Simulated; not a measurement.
# Li2GaOsC6N6: a trial structure relaxed, part 2 of 3

The task: take a trial cell of Li2GaOsC6N6 to zero force and stress.

DFT PBE, scalar-relativistic, plane waves, PAW. Earlier steps stand in the parts before.

## Step 3: Coarse relaxation

input.yaml reads:

```yaml
crystal:
  lattice:
    - [0.0, 5.051, 5.051]
    - [5.051, 0.0, 5.051]
    - [5.051, 5.051, 0.0]
  atoms:
    - { symbol: Li, position: [0.25, 0.25, 0.25] }
    - { symbol: Li, position: [0.75, 0.75, 0.75] }
    - { symbol: Ga, position: [0.5, 0.5, 0.5] }
    - { symbol: Os, position: [0.0, 0.0, 0.0], spin: 1.0 }
    - { symbol: C, position: [0.81231439, 0.18768561, 0.18768561] }
    - { symbol: C, position: [0.18768561, 0.81231439, 0.18768561] }
    - { symbol: C, position: [0.18768561, 0.18768561, 0.81231439] }
    - { symbol: C, position: [0.18768561, 0.81231439, 0.81231439] }
    - { symbol: C, position: [0.81231439, 0.18768561, 0.81231439] }
    - { symbol: C, position: [0.81231439, 0.81231439, 0.18768561] }
    - { symbol: "N", position: [0.69649574, 0.30350426, 0.30350426] }
    - { symbol: "N", position: [0.30350426, 0.69649574, 0.30350426] }
    - { symbol: "N", position: [0.30350426, 0.30350426, 0.69649574] }
    - { symbol: "N", position: [0.30350426, 0.69649574, 0.69649574] }
    - { symbol: "N", position: [0.69649574, 0.30350426, 0.69649574] }
    - { symbol: "N", position: [0.69649574, 0.69649574, 0.30350426] }
basis:
  ecutwfc: 420
kpoints:
  mp_grid: { grid: [4, 4, 4] }
hamiltonian:
  xc: pbe
scf:
  occupations: { method: gaussian, width: 0.1 }
  lower_state_search: "off"
output:
  forces: true
  stress: true
  eigenvalues: true
  populations: true
magnetization:
  spin_polarized: true
relax:
  adjacent_minimum: "off"
  f_tol: 0.04
  max_steps: 70
  cell: { stress_tol: 0.4 }
```

Command:

```console
$ dft run input.yaml --threads 1 --pin off --max-ram 2560MiB --backend cpu --events-out ev --progress --plain --runs-dir out
```

What it wrote:

```text
Warning: RAYON_NUM_THREADS=1 ignored (pool sized by the plan → 1); use --threads N
Engine: dft, x86_64-unknown-linux-gnu
Pseudopotentials: kind: paw
Pseudopotential: Li, paw, valence charge 3, recommended cutoff 420 eV (normal), Li.paw
Pseudopotential: Ga, paw, valence charge 13, recommended cutoff 420 eV (normal), Ga.paw
Pseudopotential: Os, paw, valence charge 16, recommended cutoff 420 eV (normal), Os.paw
Pseudopotential: C, paw, valence charge 4, recommended cutoff 420 eV (normal), C.paw
Pseudopotential: N, paw, valence charge 5, recommended cutoff 420 eV (normal), N.paw
Functional definition: PBE
  parameter kappa = 0.804
  parameter beta = 0.06672455060314922
  exchange = pbe_x(kappa = kappa, mu = beta*pi^2/3)
  correlation = pbe_c(beta = beta)
Crystal: 16 atoms, lattice volume = 257.728 Å³
Basis set: ecut = 420 eV, 5029 PW (Γ), exchange–correlation on 96×96×96 points (8 copies of the dense FFT grid, shifted against one another)
Bands: 61, of which v1, the nominal top of the filled ones, is band 45 counted from 1 (44 counted from 0)
Symmetry: 48 space group operations
Space group: Fm-3m (ITA 225), of the structure as read, at distance tolerance 6.4e-5 Å
Magnetic group: BNS 225.116 (UNI 1618), of the structure as read, at distance tolerance 6.4e-5 Å
k-points: 8 of 64
Non-local potential: Li, projectors of the file, l = 0: 3, l = 1: 2, l = 2: 1
Non-local potential: Ga, projectors of the file, l = 0: 2, l = 1: 2, l = 2: 3, l = 3: 1
Non-local potential: Os, projectors of the file, l = 0: 3, l = 1: 2, l = 2: 2, l = 3: 1
Non-local potential: C, projectors of the file, l = 0: 2, l = 1: 2, l = 2: 1
Non-local potential: N, projectors of the file, l = 0: 2, l = 1: 2, l = 2: 1
PAW form: soft (Blöchl's): semilocal exchange-correlation on the pseudo side does not see the compensation charge
PAW one-centre angular grid: Li, 110 points (default); XC on 64 Gauss nodes
PAW one-centre angular grid: Ga, 590 points (default); XC on 64 Gauss nodes
PAW one-centre angular grid: Os, 590 points (default); XC on 64 Gauss nodes
PAW one-centre angular grid: C, 110 points (default); XC on 64 Gauss nodes
PAW one-centre angular grid: N, 110 points (default); XC on 64 Gauss nodes
Starting moments: Σ|m| = 1 μB on 1 of 16 sites
Initial wavefunctions: pseudopotential atomic-orbital guess
Functional: x = pbe(κ = 0.804, μ = 0.2195149727645171), c = pbe(β = 0.06672455060314922)
SCF iter   1: F=—  HF=-19390.844796 eV  |F-HF|=—  |Δ(HF+E_count)|=         —  Δρ=5.33e-2 (↑5.24e-2 ↓5.33e-2)  dr2=2.46e1  dr2_m=3.71e-1  M=0.108 μB ∫|m|=0.156 μB  β_m=0.30  ethr=3.10e-3  ⟨swp⟩=6.1  Hψ=4104  notcnv=0
preconditioner: auto → Kerker (q_TF=auto, 2.285 Å⁻¹)  [metal: Δε(μ)=0.023 eV  Ē_g=10.390 eV  σ=0.100 eV  W_gap=0.13  n_scr=58 (ndim 8)  ℏωp=17.2 eV  f_vac=0.030  D(μ)=7.76/eV (n_scr^D=58)]
spin=Collinear: Kerker preconditioning applied to the charge; magnetization (m = ρ↑ − ρ↓) channel mixes plain (no charge-response kernel on spin).
SCF iter   2: F=—  HF=-19386.555696 eV  |F-HF|=—  |Δ(HF+E_count)|=    4.29e0  Δρ=3.72e-2 (↑3.57e-2 ↓3.72e-2)  dr2=1.35e1  dr2_m=1.97e-1  M=0.070 μB ∫|m|=0.123 μB  β_m=0.30  ethr=3.10e-3  ⟨swp⟩=2.2  Hψ=1841  notcnv=0  defer=135
SCF iter   3: F=—  HF=-19382.364765 eV  |F-HF|=—  |Δ(HF+E_count)|=    4.19e0  Δρ=1.23e-2 (↑9.92e-3 ↓1.23e-2)  dr2=1.05e0  dr2_m=1.03e-1  M=0.008 μB ∫|m|=0.124 μB  β_m=0.30  ethr=3.10e-3  ⟨swp⟩=3.9  Hψ=2147  notcnv=0  defer=128
SCF iter   4: F=—  HF=-19382.257955 eV  |F-HF|=—  |Δ(HF+E_count)|=   1.07e-1  Δρ=6.89e-3 (↑6.89e-3 ↓6.57e-3)  dr2=4.24e-1  dr2_m=5.50e-2  M=0.005 μB ∫|m|=0.097 μB  β_m=0.30  ethr=1.19e-3  ⟨swp⟩=2.0  Hψ=1282  notcnv=0  defer=151
SCF iter   5: F=—  HF=-19382.201950 eV  |F-HF|=—  |Δ(HF+E_count)|=   5.60e-2  Δρ=5.13e-3 (↑5.13e-3 ↓3.97e-3)  dr2=1.66e-1  dr2_m=2.92e-2  M=0.004 μB ∫|m|=0.076 μB  β_m=0.30  ethr=4.76e-4  ⟨swp⟩=2.2  Hψ=1334  notcnv=0  defer=154
SCF iter   6: F=—  HF=-19382.196037 eV  |F-HF|=—  |Δ(HF+E_count)|=   5.91e-3  Δρ=2.87e-3 (↑2.87e-3 ↓2.85e-3)  dr2=5.20e-2  dr2_m=1.56e-2  M=0.003 μB ∫|m|=0.060 μB  β_m=0.30  ethr=1.87e-4  ⟨swp⟩=2.2  Hψ=1389  notcnv=0  defer=154
SCF iter   7: F=—  HF=-19382.194984 eV  |F-HF|=—  |Δ(HF+E_count)|=   1.05e-3  Δρ=2.37e-3 (↑1.88e-3 ↓2.37e-3)  dr2=1.85e-2  dr2_m=8.40e-3  M=0.002 μB ∫|m|=0.046 μB  β_m=0.30  ethr=5.85e-5  ⟨swp⟩=2.0  Hψ=991  notcnv=0  defer=154
Mixer restart at iter 7: flushing history
spin-set hold released at iteration 7 (site moments contracting): the magnetisation degrees of freedom join the quasi-Newton model from the next iteration; the mixer history was flushed
SCF iter   8: F=—  HF=-19382.196576 eV  |F-HF|=—  |Δ(HF+E_count)|=   1.59e-3  Δρ=1.73e-3 (↑1.44e-3 ↓1.73e-3)  dr2=1.37e-2  dr2_m=4.57e-3  M=0.002 μB ∫|m|=0.036 μB  β_m=0.65  ethr=2.08e-5  ⟨swp⟩=1.0  Hψ=838  notcnv=0  defer=154
SCF iter   9: F=—  HF=-19382.199229 eV  |F-HF|=—  |Δ(HF+E_count)|=   2.65e-3  Δρ=3.08e-4 (↑3.08e-4 ↓2.90e-4)  dr2=3.34e-3  dr2_m=2.06e-5  M=0.001 μB ∫|m|=0.003 μB  β_m=0.82  ethr=1.54e-5  ⟨swp⟩=2.0  Hψ=1187  notcnv=0  defer=154
SCF iter  10: F=—  HF=-19382.199219 eV  |F-HF|=—  |Δ(HF+E_count)|=   1.00e-5  Δρ=2.43e-4 (↑1.65e-4 ↓2.43e-4)  dr2=1.02e-3  dr2_m=1.27e-5  M=0.001 μB ∫|m|=0.004 μB  β_m=0.82  ethr=3.76e-6  ⟨swp⟩=2.0  Hψ=1312  notcnv=0  defer=154
SCF iter  11: F=—  HF=-19382.198975 eV  |F-HF|=—  |Δ(HF+E_count)|=   2.44e-4  Δρ=7.47e-5 (↑6.93e-5 ↓7.47e-5)  dr2=4.67e-5  dr2_m=5.43e-6  M=0.001 μB ∫|m|=0.004 μB  β_m=0.84  ethr=1.14e-6  ⟨swp⟩=2.0  Hψ=1344  notcnv=0  defer=154
SCF iter  12: F=—  HF=-19382.198880 eV  |F-HF|=—  |Δ(HF+E_count)|=   9.50e-5  Δρ=4.74e-5 (↑4.74e-5 ↓3.76e-5)  dr2=1.45e-5  dr2_m=7.84e-7  M=0.001 μB ∫|m|=0.002 μB  β_m=0.74  ethr=5.25e-8  ⟨swp⟩=2.0  Hψ=1453  notcnv=0  defer=158
SCF iter  13: F=—  HF=-19382.198875 eV  |F-HF|=—  |Δ(HF+E_count)|=   5.43e-6  Δρ=1.54e-5 (↑1.52e-5 ↓1.54e-5)  dr2=2.75e-6  dr2_m=1.79e-7  M=0.001 μB ∫|m|=0.002 μB  β_m=0.87  ethr=1.62e-8  ⟨swp⟩=2.0  Hψ=1340  notcnv=0  defer=158
SCF iter  14: F=—  HF=-19382.198878 eV  |F-HF|=—  |Δ(HF+E_count)|=   3.50e-6  Δρ=5.66e-6 (↑5.39e-6 ↓5.66e-6)  dr2=6.37e-7  dr2_m=1.48e-9  M=0.001 μB ∫|m|=0.001 μB  β_m=0.93  ethr=3.09e-9  ⟨swp⟩=2.0  Hψ=1344  notcnv=0  defer=158
SCF iter  15: F=—  HF=-19382.198879 eV  |F-HF|=—  |Δ(HF+E_count)|=   9.07e-7  Δρ=4.98e-6 (↑4.44e-6 ↓4.98e-6)  dr2=2.91e-7  dr2_m=1.08e-9  M=0.001 μB ∫|m|=0.001 μB  β_m=0.79  ethr=7.16e-10  ⟨swp⟩=2.0  Hψ=1440  notcnv=0  defer=158
iter 16 did not close the SCF: its close was put off for a magnetic moment that had not settled (scf_convergence_deferred on its scf_iter line)
SCF iter  16: F=-19382.198879 eV  HF=-19382.198879 eV  |F-HF|=6.99e-9  |Δ(HF+E_count)|=  1.09e-10  Δρ=1.28e-6 (↑1.28e-6 ↓1.03e-6)  dr2=1.01e-8  dr2_m=1.15e-9  M=0.001 μB ∫|m|=0.001 μB  β_m=0.90  ethr=1.12e-10  ⟨swp⟩=10.1  Hψ=5053  notcnv=0
SCF iter  17: F=-19382.198879 eV  HF=-19382.198879 eV  |F-HF|=5.78e-10  |Δ(HF+E_count)|=   1.02e-8  Δρ=2.58e-7 (↑2.58e-7 ↓2.16e-7)  dr2=5.84e-10  dr2_m=3.75e-11  M=0.001 μB ∫|m|=0.001 μB  ethr=1.13e-11  ⟨swp⟩=1.2  Hψ=2309  notcnv=0
WARN: the starting moments were not kept: the SCF closed with an absolute magnetisation of 1.3e-3 μB, where they sum to 1 μB in size (1 site). That is at most 0.1 of that sum. Measured as dr2_m measures the in/out step, that magnetisation stands 3.4e-8 eV from none, at or under the dr2_threshold of 1.0e-7 eV: it is no larger than a step whose dr2_m would equal this threshold. The system may hold no moment; this SCF shows only that its start led to no more than that. To try another start: raise the starting moments (crystal.atoms[].spin, magnetization.per_species, magnetization.initial_magnetization, or on a non-collinear deck that types none of these the spinor_matrix: blocks that start its atoms; where the total moment is fixed, keep their sum and leave initial_magnetization as it is; typed ones take the place of any that the run laid by itself, positive ones on a crystal's lanthanoids without a Hubbard term where scf.initial_density.shell_occupations: [] is typed) or, if the notice of its spin-set hold's release reads "site moments contracting" or "site moments show no strong build", lengthen the hold (scf.mixing.spin_hold: { on: { confirm: 4 } }). Each may lead to a state that holds a moment. A second SCF, from the converged charge density, with the starting moments and any scf.initial_density.shell_occupations laid on it anew, would have followed, and was not run: the deck does not ask for one (magnetization.retry_lost_moments is false, the default). To let it run, set magnetization.retry_lost_moments: true and run the deck again, where that key's refused combinations let it; where memory then withholds it, that run's warning says so.
SCF 1 converged in 17 iterations: F = -19382.198879 eV  dr2 = 5.84e-10
relax step   1: F+E_penalty+E_count = -19382.19887931 eV  Δ(F+E_penalty+E_count) = +0.000e0 eV  max|allowed force component| = 2.852e0 eV/Å  Δτ_max = 0.0000 Å  P = +11.701 GPa  Ω = 257.728 Å³  (17 SCF iters, dr2 threshold 1.00e-7 eV, accepted)
[... from here on, the SCF cycles and remarks between the steps are left out ...]
relax step   2: F+E_penalty+E_count = -19383.43811623 eV  Δ(F+E_penalty+E_count) = -1.239e0 eV  max|allowed force component| = 3.143e-1 eV/Å  Δτ_max = 0.0566 Å  P = +1.048 GPa  Ω = 279.921 Å³  energy of the carried Pulay correction = -4.637e-2 eV  (15 SCF iters, dr2 threshold 1.60e-6 eV, accepted)
relax step   3: F+E_penalty+E_count = -19383.45090688 eV  Δ(F+E_penalty+E_count) = -1.279e-2 eV  max|allowed force component| = 5.744e-2 eV/Å  Δτ_max = 0.0065 Å  P = +0.201 GPa  Ω = 283.358 Å³  energy of the carried Pulay correction = -5.322e-2 eV  (9 SCF iters, dr2 threshold 1.60e-6 eV, accepted)
relax step   4: F+E_penalty+E_count = -19383.45005681 eV  Δ(F+E_penalty+E_count) = +8.501e-4 eV  max|allowed force component| = 7.725e-4 eV/Å  Δτ_max = 0.0015 Å  P = +0.007 GPa  Ω = 284.176 Å³  energy of the carried Pulay correction = -5.483e-2 eV  (9 SCF iters, dr2 threshold 2.06e-7 eV, accepted)
relax step   5: F+E_penalty+E_count = -19383.53815565 eV  Δ(F+E_penalty+E_count) = -8.810e-2 eV  max|allowed force component| = 6.482e-3 eV/Å  Δτ_max = 0.0000 Å  P = +0.431 GPa  Ω = 284.176 Å³  stress off target by 4.31e-1 GPa  SCF on the basis re-selected at this cell (its energy is not comparable with the rows above)  (12 SCF iters)
relax step   6: F+E_penalty+E_count = -19383.53734688 eV  Δ(F+E_penalty+E_count) = +8.088e-4 eV  max|allowed force component| = 3.120e-3 eV/Å  Δτ_max = 0.0018 Å  P = +0.037 GPa  Ω = 285.600 Å³  energy of the carried Pulay correction = -2.889e-3 eV  (8 SCF iters, dr2 threshold 4.65e-7 eV, accepted)
relax step   7: F+E_penalty+E_count = -19383.54017275 eV  Δ(F+E_penalty+E_count) = -2.826e-3 eV  max|allowed force component| = 2.901e-3 eV/Å  Δτ_max = 0.0000 Å  P = +0.041 GPa  Ω = 285.600 Å³  stress off target by 4.13e-2 GPa  SCF on the basis re-selected at this cell (its energy is not comparable with the rows above)  (5 SCF iters)
basis re-selected at this cell: Δ(F+E_penalty+E_count) = -2.826e-3 eV, ΔP = +0.004 GPa vs the last step (what re-selecting the basis moved, of the pressure what is left beyond the Pulay correction that the steps carried, after the strain that the cell walked since its last selection, with what the two solves' SCF thresholds leave and, on support functions, any second-order correction that the steps lacked; it is no measure of the basis error at this ecutwfc). This SCF's stress stands 4.13e-2 GPa from its target on what of the cell is left free (relax.cell.stress_tol is 4.00e-1 GPa) and its largest allowed force component is 2.90e-3 eV/Å (relax.f_tol is 4.00e-2 eV/Å): within both
SCF converged after 5 iterations
Magnetization: 0.0003 μB (44.5002 up, 44.4998 down)
Absolute magnetization: 0.0003 μB (∫|ρ↑−ρ↓|, with the PAW one-centre terms)
Spin contamination: 0.0000 ħ² per cell (⟨S²⟩ above its minimum at these occupations)
Per-site moments (μB) at R_I (Å): [(7.1714676419888e-5, 1.5432323458175752), (7.17146764199583e-5, 1.5432323458175752), (2.4433980343509804e-6, 0.8388638674135368), (-1.1183042746403446e-6, 0.8327129832068919), (5.652761606476833e-7, 0.48451165265573093), (5.65276160662376e-7, 0.48451165265573093), (5.652761606368276e-7, 0.48451165265573093), (5.652761606373015e-7, 0.48451165265573076), (5.652761606537666e-7, 0.48451165265573076), (5.652761606250354e-7, 0.48451165265573076), (2.6589471967068572e-6, 0.48451165265573093), (2.6589471967148253e-6, 0.48451165265573093), (2.658947196728506e-6, 0.48451165265573093), (2.6589471967056527e-6, 0.48451165265573076), (2.6589471967528896e-6, 0.48451165265573076), (2.658947196717172e-6, 0.48451165265573076)]
Free energy (F): -19383.540173 eV
Harris-Foulkes:  -19383.540172 eV  (|F-HF|=2.60e-7)
Internal energy: -19383.521474 eV  (E = F + TS)
E sigma→0 (E₀):  -19383.530823 eV
Entropy (-TS):   -0.018699 eV (-1.169 meV/atom)
Fermi energy:    5.074232 eV
--- Per-component energies (eV) ---
  E_band       = -1038.596848
  E_kinetic    = 2004.523657
  E_local      = -9862.562571  (includes V_loc(G=0)·N_el)
  E_nonlocal   = 817.900094
  E_hartree    = 3988.740917
  E_xc         = -983.403802
  E_vxc        = -1154.087978  (∫ρ·V_xc dr)
  E_paw        = -12414.481002  (= ΣΔE_a)
  E_vpaw       = -821.853804  (= ΣTr[D̂ρ^β])
  E_aug_tail   = 0.000394  (compensation charges beyond the density's cutoff)
  E_ewald      = -2934.239161
  E_smearing   = -0.018699  (= −TS)
  E_closure    = -0.000000  (closes the sum)
  Σ components = -19383.540173   (vs F -19383.540173, Δ=0.00e0)
--- Forces (eV/Å), atoms counted from 1 ---
  atom   1  Li     0.00000000     0.00000000     0.00000000
  atom   2  Li    -0.00000000    -0.00000000    -0.00000000
  atom   3  Ga     0.00000000    -0.00000000    -0.00000000
  atom   4  Os    -0.00000000     0.00000000    -0.00000000
  atom   5  C     -0.00008156    -0.00000000    -0.00000000
  atom   6  C     -0.00000000    -0.00008156     0.00000000
  atom   7  C     -0.00000000    -0.00000000    -0.00008156
  atom   8  C      0.00008156     0.00000000     0.00000000
  atom   9  C      0.00000000     0.00008156     0.00000000
  atom  10  C      0.00000000     0.00000000     0.00008156
  atom  11  N      0.00290123    -0.00000000    -0.00000000
  atom  12  N     -0.00000000     0.00290123    -0.00000000
  atom  13  N     -0.00000000    -0.00000000     0.00290123
  atom  14  N     -0.00290123     0.00000000     0.00000000
  atom  15  N      0.00000000    -0.00290123     0.00000000
  atom  16  N      0.00000000     0.00000000    -0.00290123
  max |Σ_I F_I| component: 3.56e-17 eV/Å
--- Stress (GPa, compression-positive) ---
        0.041336      -0.000000      -0.000000
        0.000000       0.041336      -0.000000
       -0.000000      -0.000000       0.041336
  P = ⅓ Tr σ = 0.0413 GPa (0.413 kbar)
--- Band table (eV; the first three rows and the last of 16) ---
  k-point 0 ↑: bands = ["-83.1204", "-45.3017", "-45.3016", "-42.6249", "-42.6249", "-42.6249", "-15.7167", "-15.3891", "-15.3891", "-15.3891", "-15.3513", "-15.3513", "-12.2939", "-12.2939", "-12.1099", "-12.1099", "-12.1099", "-8.1888", "-5.6989", "-5.3272", "-5.3272", "-5.3272", "-5.1383", "-5.1383", "-2.8720", "-2.8720", "-2.8720", "-2.0869", "-2.0869", "-2.0869", "-2.0866", "-2.0866", "-1.3826", "-1.3826", "-1.3826", "-1.3483", "-1.3483", "-1.3483", "-0.8143", "-0.8143", "-0.8143", "0.9315", "0.9315", "0.9315", "4.2746", "5.5543", "6.0634", "6.0634", "6.0634", "6.8462", "6.8462", "6.8462", "6.9763", "6.9763", "6.9763", "7.5501", "7.9859", "7.9859", "7.9859", "8.0249", "8.0249"]
[... 3 lines left out ...]
--- Relaxed structure (5 steps of the walk, 5 accepted, 2 SCFs on fresh bases) ---
  F+E_penalty+E_count = -19383.54017275 eV   max|allowed force component| = 2.901e-3 eV/Å   (the final SCF, on the basis selected at the relaxed cell)
  cell:  # Å, volume = 285.5998 Å³
    - [-4.426604453578046e-34, 5.226881220063419, 5.226881220063419]
    - [5.226881220063419, -1.0855530885708028e-33, 5.226881220063419]
    - [5.226881220063419, 5.226881220063419, 7.682865643350382e-35]
  atoms:
    - { symbol: Li, position: [0.24999999999999997, 0.24999999999999997, 0.24999999999999997] }
    - { symbol: Li, position: [0.75, 0.75, 0.75] }
    - { symbol: Ga, position: [0.49999999999999994, 0.49999999999999994, 0.49999999999999994] }
    - { symbol: Os, position: [6.774922009319695e-19, -3.7966394626484696e-19, -2.9380354852297377e-19] }
    - { symbol: C, position: [0.8068926711631754, 0.1931073288368244, 0.1931073288368244] }
    - { symbol: C, position: [0.1931073288368244, 0.8068926711631754, 0.1931073288368244] }
    - { symbol: C, position: [0.1931073288368244, 0.1931073288368244, 0.8068926711631754] }
    - { symbol: C, position: [0.19310732883682435, 0.8068926711631755, 0.8068926711631754] }
    - { symbol: C, position: [0.8068926711631755, 0.19310732883682435, 0.8068926711631754] }
    - { symbol: C, position: [0.8068926711631755, 0.8068926711631755, 0.19310732883682435] }
    - { symbol: N, position: [0.6945337276598084, 0.3054662723401915, 0.3054662723401916] }
    - { symbol: N, position: [0.3054662723401915, 0.6945337276598084, 0.3054662723401916] }
    - { symbol: N, position: [0.3054662723401915, 0.3054662723401915, 0.6945337276598084] }
    - { symbol: N, position: [0.3054662723401915, 0.6945337276598084, 0.6945337276598083] }
    - { symbol: N, position: [0.6945337276598084, 0.3054662723401915, 0.6945337276598083] }
    - { symbol: N, position: [0.6945337276598084, 0.6945337276598084, 0.3054662723401915] }
--- Löwdin populations: 16 sites ---
  site symbol       q [e]    m [muB]
     0     Li      2.4868     0.0001
     1     Li      2.4868     0.0001
     2     Ga     12.2774     0.0000
     3     Os     15.2099    -0.0000
     4      C      4.0770     0.0000
     5      C      4.0770     0.0000
     6      C      4.0770     0.0000
     7      C      4.0770     0.0000
     8      C      4.0770     0.0000
     9      C      4.0770     0.0000
    10      N      5.2467     0.0000
    11      N      5.2467     0.0000
    12      N      5.2467     0.0000
    13      N      5.2467     0.0000
    14      N      5.2467     0.0000
    15      N      5.2467     0.0000
  spilling = 0.006704 (of n_electrons = 89.000000)
```

Run time: 2 min. Hardware: 1 thread of AMD EPYC 7R13 (Zen 3), shared host; peak memory 0.79 GiB.

Step by step:

| step | E - E(step 1) (eV/cell) | largest force component (eV/Å) | pressure (GPa) | volume (Å³) |
| --- | --- | --- | --- | --- |
| 1 | 0.0000 | 2.8525 | 11.70 | 257.73 |
| 2 | -1.2392 | 0.3143 | 1.05 | 279.92 |
| 3 | -1.2520 | 0.0574 | 0.20 | 283.36 |
| 4 | -1.2512 | 0.0008 | 0.01 | 284.18 |
| 5 | -1.3393 | 0.0065 | 0.43 | 284.18 |
| 6 | -1.3385 | 0.0031 | 0.04 | 285.60 |
| 7 | -1.3413 | 0.0029 | 0.04 | 285.60 |

Step 1 is the start. Steps 5, 7 each repeat the geometry before them on a plane-wave basis chosen anew, so the energy can jump there without any move.

|  | before | after | change |
| --- | --- | --- | --- |
| a (Å) | 7.143 | 7.392 | +3.5 % |
| b (Å) | 7.143 | 7.392 | +3.5 % |
| c (Å) | 7.143 | 7.392 | +3.5 % |
| volume (Å³/atom) | 16.11 | 17.85 | +10.8 % |
| shortest distance (Å) | 1.170 | 1.175 | +0.4 % |
| space group (0.01 Å) | Fm-3m | Fm-3m | same |

Forces and stress were held to the start's 48 operations: a distortion of lower symmetry was not tested.

By site:

```tsv
atom	Löwdin electrons
Li1	2.49
Li2	2.49
Ga3	12.28
Os4	15.21
C5	4.08
C6	4.08
C7	4.08
C8	4.08
C9	4.08
C10	4.08
N11	5.25
N12	5.25
N13	5.25
N14	5.25
N15	5.25
N16	5.25
```

The Löwdin counts miss 0.60 of the 89 electrons, which the atomic orbitals do not span, so they are no charges.

[end of part 2 of 3]
